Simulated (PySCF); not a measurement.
# C3H9Hg (Hg(CH3)3-): the cost of one run

The runs use PySCF 2.14.0; PBE0, Hg def2-SVP with ECP60, C def2-SVP, H def2-SVP; scalar-relativistic core potentials, no spin–orbit coupling.

1 further run of the same task is left out (for a known fault of the program).

## (1) The system as given

13 atoms, charge -1, spin multiplicity 1.

Bond lengths: Hg1–C2 2.071 Å, Hg1–C6 2.071 Å, Hg1–C10 2.071 Å, C2–H3 1.090 Å, C2–H4 1.090 Å, C2–H5 1.090 Å, C6–H7 1.090 Å, C6–H8 1.090 Å, C6–H9 1.090 Å, C10–H11 1.090 Å, C10–H12 1.090 Å, C10–H13 1.090 Å. Angles: C2–Hg1–C6 120.0°, C2–Hg1–C10 120.0°, C6–Hg1–C10 120.0°, Hg1–C2–H3 109.5°, Hg1–C2–H4 109.5°, Hg1–C2–H5 109.5°, H3–C2–H4 109.5°, H3–C2–H5 109.5°, H4–C2–H5 109.5°, Hg1–C6–H7 109.5°, Hg1–C6–H8 109.5°, Hg1–C6–H9 109.5°, H7–C6–H8 109.5°, H7–C6–H9 109.5°, H8–C6–H9 109.5°, Hg1–C10–H11 109.5°, Hg1–C10–H12 109.5°, Hg1–C10–H13 109.5° and more.

Geometry (Å):

```
Hg    0.0000    0.0000    0.0000
C     2.0710    0.0000    0.0000
H     2.4343    0.5138   -0.8900
H     2.4343    0.5138    0.8900
H     2.4343   -1.0277    0.0000
C    -1.0355    1.7935    0.0000
H    -1.6621    1.8512   -0.8900
H    -1.6621    1.8512    0.8900
H    -0.3272    2.6220    0.0000
C    -1.0355   -1.7935    0.0000
H    -0.7721   -2.3651   -0.8900
H    -0.7721   -2.3651    0.8900
H    -2.1071   -1.5943    0.0000
```

Formal oxidation states: Hg +2.

## (2) SCF at the start, singlet

run.py (the lines that set the calculation)

```python
mol = gto.M(atom='''
Hg     0.00000     0.00000     0.00000
C      2.07100     0.00000     0.00000
H      2.43430     0.51380    -0.89000
H      2.43430     0.51380     0.89000
H      2.43430    -1.02770     0.00000
C     -1.03550     1.79350     0.00000
H     -1.66210     1.85120    -0.89000
H     -1.66210     1.85120     0.89000
H     -0.32720     2.62200     0.00000
C     -1.03550    -1.79350     0.00000
H     -0.77210    -2.36510    -0.89000
H     -0.77210    -2.36510     0.89000
H     -2.10710    -1.59430     0.00000''',
    basis={'Hg': 'def2-SVP', 'C': 'def2-SVP', 'H': 'def2-SVP'},
    ecp={'Hg': 'def2-SVP'},
    charge=-1, spin=0)
mf = dft.RKS(mol, xc='PBE0')
mf.grids.atom_grid = (50, 194)
mf = mf.density_fit()  # fitting sets: Hg def2-universal-JKFIT, C def2-universal-JKFIT, H def2-universal-JKFIT
mf.conv_tol = 1e-08; mf.max_cycle = 55
mf.kernel(dm0)  # dm0: free metal ions and neutral atoms
```

Run with:

```bash
OMP_NUM_THREADS=2 python run.py
```

**Question.** How long does this run take on 2 threads of AMD EPYC 7R43 (Zen 3), shared host, and how much memory does it need?

About 2.7 s, with a peak of 0.74 GiB.
